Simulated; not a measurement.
Task: vertical energies of changing the electron count of C2H2ClSn, SMILES C#[C][SnH][Cl], with the DFT code, driven from Python. Give the script and its output. Settings (for the species named): PBE0, def2-TZVP basis, multiplicity 2.

```xyz
6

C     1.4990    1.2097   -0.0777
C     0.6595    0.3584    0.0956
Sn   -0.7373   -1.1884    0.4045
Cl   -1.5263   -1.8711   -1.6503
H     2.1439    2.0319   -0.2705
H    -1.9967   -0.6046    1.4521
```

`c2h2clsn.py`
```python
'''Vertical ionisation energy of C2H2ClSn.'''

import dft as az


def energy(molecule, charge=0, unpaired=0):
    calc = molecule.calculation().basis(gaussian='def2-TZVP').functional('PBE0')
    if charge:
        calc = calc.charge(charge)
    if unpaired:
        calc = calc.spin('collinear', total=unpaired)
    return calc.run(threads=1).report['free_energy_ev']

c2h2clsn = (
    az.Crystal.molecule()
    .atom('C', (1.499, 1.2097, -0.0777))
    .atom('C', (0.6595, 0.3584, 0.0956))
    .atom('Sn', (-0.7373, -1.1884, 0.4045))
    .atom('Cl', (-1.5263, -1.8711, -1.6503))
    .atom('H', (2.1439, 2.0319, -0.2705))
    .atom('H', (-1.9967, -0.6046, 1.4521))
)

# total-energy differences at one geometry
parent = energy(c2h2clsn, 0, 1)
cation = energy(c2h2clsn, 1, 0)
print(f'E(N)   = {parent:.5f} eV')
print(f'E(N-1) = {cation:.5f} eV  (0 unpaired)')
print(f'vertical ionisation energy {cation - parent:.3f} eV')
other = energy(c2h2clsn, 1, 2)
print(f'to the state with 2 unpaired electrons: {other - parent:.3f} eV')
```

```console
$ python c2h2clsn.py
E(N)   = -20453.42170 eV
E(N-1) = -20444.93820 eV  (0 unpaired)
vertical ionisation energy 8.484 eV
to the state with 2 unpaired electrons: 10.543 eV
```

What to keep in mind:
- Total energies depend on the basis set; only differences at equal settings carry meaning.
- The geometry is a force-field or estimated start, not a minimum of this method, and the basis set is short of its limit. All parts are taken at fixed geometry, without zero-point energy. At an unrelaxed start these energies can be a whole eV from those at the minimum, and a small affinity can change sign.
- def2 sets replace the cores of elements past krypton by effective core potentials.
- The species is open-shell (spin multiplicity 2).
- Only the spin states typed were run; another state of an ion can lie lower, by up to an eV or two.
- Timing: 120 s on 1 thread of Arm Neoverse V2, with other jobs on the host, peak memory 0.7 GiB.
